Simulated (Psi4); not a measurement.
**GeH2SO (SMILES [OH][Ge][SH]) at MP2/def2-SVPD**

What is the vertical ionisation energy of GeH2SO at MP2/def2-SVPD? 

The calculation is run with Psi4 1.11.

2 further runs of the same task are left out: 2 set aside as unsound or not needed.

### Step 1. The molecule

The species is GeH2SO (5 atoms), meant as a singlet with charge 0. As SMILES, `[OH][Ge][SH]`. Geometry: relaxed at PBE0-D4/def2-TZVP. This is one conformer, not always the lowest.

Bond lengths: O1–Ge2 1.782 Å, Ge2–S3 2.260 Å, O1–H4 0.961 Å, S3–H5 1.343 Å. Angles: O1–Ge2–S3 97.9°, Ge2–O1–H4 117.4°, Ge2–S3–H5 93.6°.

### Step 2. The energy at MP2/def2-SVPD

calc.in

```
memory 1600 MB

molecule {
  0 1
  O
  Ge 1 r2
  S 2 r3 1 a3
  H 1 r4 2 a4 3 d4
  H 3 r5 2 a5 1 d5

  r2 = 1.782383
  r3 = 2.26009
  a3 = 97.87958
  r4 = 0.961482
  a4 = 117.3808
  d4 = 0.02436
  r5 = 1.342896
  a5 = 93.56242
  d5 = -179.97957
  symmetry c1
}

set globals {
  basis def2-SVPD
  puream true
  e_convergence 1e-09
  d_convergence 1e-08
  scf_type pk
  num_frozen_docc 15
  mp2_type conv
}

energy("mp2")
print_variables()
```

The run is started by

```
psi4 -i calc.in -o calc.out -n 1
```

calc.out:

```text
[...]
  Running in c1 symmetry.
[...]
  Nuclear repulsion =  246.184732311495708
[...]
  Multiplicity = 1
[...]
  Nalpha       = 29
  Nbeta        = 29
[...]
    Number of basis functions: 104
[...]
   @RHF iter   1: -2547.43688272199870   -3.63315e+00   2.02959e-02 ADIIS/DIIS
[...]
   @RHF iter  13: -2548.53908459714694   -8.18545e-12   4.15943e-09 DIIS
[...]
    Orbital Energies [Eh]
    ---------------------
    Doubly Occupied:
       1A   -405.239897     2A    -91.931527     3A    -52.164737
       4A    -46.265638     5A    -46.264611     6A    -46.263722
       7A    -20.571217     8A     -8.964616     9A     -7.222307
      10A     -6.652132    11A     -6.651204    12A     -6.649755
      13A     -5.199691    14A     -5.196838    15A     -5.193301
      16A     -1.675786    17A     -1.672730    18A     -1.671204
      19A     -1.668535    20A     -1.664183    21A     -1.311078
      22A     -0.967010    23A     -0.727308    24A     -0.618727
      25A     -0.529555    26A     -0.522491    27A     -0.493116
      28A     -0.390506    29A     -0.357905
[...]
  @RHF Final Energy: -2548.53908459714694
   => Energetics <=
    Nuclear Repulsion Energy =            246.1847323114957078
    One-Electron Energy =               -4040.0449764026816410
    Two-Electron Energy =                1245.3211594940387386
    Total Energy =                      -2548.5390845971469389
[...]
 Multipole Moments:
 ------------------------------------------------------------------------------------
     Multipole            Electronic (a.u.)      Nuclear  (a.u.)        Total (a.u.)
 ------------------------------------------------------------------------------------
 L = 1.  Multiply by 2.5417464519 to convert [e a0] to [Debye]
 Dipole X            :          0.0005192           -0.0008394           -0.0003202
 Dipole Y            :          7.2958409           -7.3593353           -0.0634945
 Dipole Z            :          2.1066277           -1.6962512            0.4103765
 Magnitude           :                                                    0.4152596
[...]
	SCS-MP2 Total Energy (a.u.)        : -2549.07233635286048
	SOS-MP2 Total Energy (a.u.)        : -2549.01974791864177
	SCSN-MP2 Total Energy (a.u.)       : -2548.81675152981916
[...]
	SOS-PI-MP2 Total Energy (a.u.)     : -2549.09985847222424
[...]
	MP2 Total Energy (a.u.)            : -2549.09740266771405
[...]
```

Wall time 4.2 s (1 thread of AMD EPYC 9R45 (Zen 5), shared host); peak memory 0.67 GiB.

### Step 3. The doublet cation, same level

geh2os.xyz

```xyz
5
GeH2OS
O     -1.346000    -1.001300     0.399800
Ge    -0.897400     0.628900    -0.164200
S      1.343300     0.336500    -0.206300
H     -0.632500    -1.625200     0.561400
H      1.582700     1.587400    -0.632100
```

run.py

```python
import psi4

psi4.set_memory(1600000000)
psi4.set_num_threads(1)
psi4.set_output_file('geh2os.out', False)

with open('geh2os.xyz') as f:
    atoms = ''.join(f.readlines()[2:])
m = psi4.geometry('1 2\n' + atoms + 'symmetry c1')

options = {'basis': 'def2-SVPD', 'reference': 'uhf', 'puream': True, 'e_convergence': 1e-09, 'd_convergence': 1e-08, 'scf_type': 'pk', 'num_frozen_docc': 15, 'mp2_type': 'conv', 'maxiter': 200}
psi4.set_options(options)

E, wfn = psi4.energy("mp2", return_wfn=True)
print(f'total energy {E:.8f} hartree = {E * 27.211386:.5f} eV')
```

The run is started by

```
python run.py
```

geh2os.out:

```text
[...]
  Running in c1 symmetry.
[...]
  Nuclear repulsion =  246.184723517978881
[...]
  Multiplicity = 2
[...]
  Nalpha       = 29
  Nbeta        = 28
[...]
    Number of basis functions: 104
[...]
   @UHF iter   1: -2547.08385289921716   -3.28012e+00   2.02447e-02 ADIIS/DIIS
[...]
   @UHF iter  23: -2548.21607433111512   -9.09495e-12   5.61132e-09 DIIS
[...]
   @S^2 Observed:                8.028313833E-01
[...]
    Orbital Energies [Eh]
    ---------------------
    Alpha Occupied:
       1A   -405.528011     2A    -92.199872     3A    -52.450947
       4A    -46.551926     5A    -46.551683     6A    -46.549653
       7A    -20.787364     8A     -9.230696     9A     -7.509622
      10A     -6.926491    11A     -6.915015    12A     -6.913255
      13A     -5.486042    14A     -5.485962    15A     -5.479438
      16A     -1.960175    17A     -1.958443    18A     -1.957801
      19A     -1.955350    20A     -1.951952    21A     -1.523277
      22A     -1.229181    23A     -0.960812    24A     -0.849986
      25A     -0.775330    26A     -0.729197    27A     -0.724319
      28A     -0.662515    29A     -0.630816
    Alpha Virtual:
[...]
  @UHF Final Energy: -2548.21607433111512
   => Energetics <=
    Nuclear Repulsion Energy =            246.1847235179788811
    One-Electron Energy =               -4024.8351509255880956
    Two-Electron Energy =                1230.4343530764942898
    Total Energy =                      -2548.2160743311151236
  UHF NO Occupations:
  HONO-2 :   27  A 1.9985900
  HONO-1 :   28  A 1.9754632
[...]
 Multipole Moments:
 ------------------------------------------------------------------------------------
     Multipole            Electronic (a.u.)      Nuclear  (a.u.)        Total (a.u.)
 ------------------------------------------------------------------------------------
 L = 1.  Multiply by 2.5417464519 to convert [e a0] to [Debye]
 Dipole X            :         -6.1539355            6.6825228            0.5285874
 Dipole Y            :          4.2955026           -3.4439089            0.8515938
 Dipole Z            :         -1.0337727            0.7214385           -0.3123342
 Magnitude           :                                                    1.0498425
[...]
	SCS-MP2 Total Energy (a.u.)        : -2548.72160695713865
	SOS-MP2 Total Energy (a.u.)        : -2548.67114520368114
	SCSN-MP2 Total Energy (a.u.)       : -2548.48251238937155
[...]
	SOS-PI-MP2 Total Energy (a.u.)     : -2548.74699034910873
[...]
	MP2 Total Energy (a.u.)            : -2548.74668531862653
[...]
```

On the terminal:

```text
total energy -2548.74668532 hartree = -69354.92987 eV
```

Run time: 6 s. Hardware: 1 thread of AMD EPYC 9R45 (Zen 5), shared host; peak memory 0.68 GiB.

### Step 4. Summary of results

At MP2/def2-SVPD, 15 core orbitals frozen:

| quantity | value |
| --- | --- |
| singlet GeH2SO: total energy | -2549.09740 Eh |
| singlet GeH2SO: HOMO energy (Hartree–Fock orbitals) | -9.74 eV |
| singlet GeH2SO: LUMO energy (Hartree–Fock orbitals) | 0.89 eV |
| singlet GeH2SO: HOMO–LUMO gap (Hartree–Fock orbitals) | 10.63 eV |
| singlet GeH2SO: correlation energy (15 core orbitals frozen) | -558.3 mEh |
| doublet cation: total energy | -2548.74669 Eh |
| doublet cation: HOMO energy (Hartree–Fock orbitals) (highest over α and β) | -16.88 eV |
| doublet cation: LUMO energy (Hartree–Fock orbitals) (lowest over α and β) | -7.90 eV |
| doublet cation: correlation energy (15 core orbitals frozen) | -530.6 mEh |
| doublet cation: ⟨S²⟩ of the reference determinant | 0.803 |
| vertical ionisation energy (to the doublet cation) | 9.544 eV |

What this shows: Removing an electron at fixed nuclei costs 9.54 eV (921 kJ/mol).
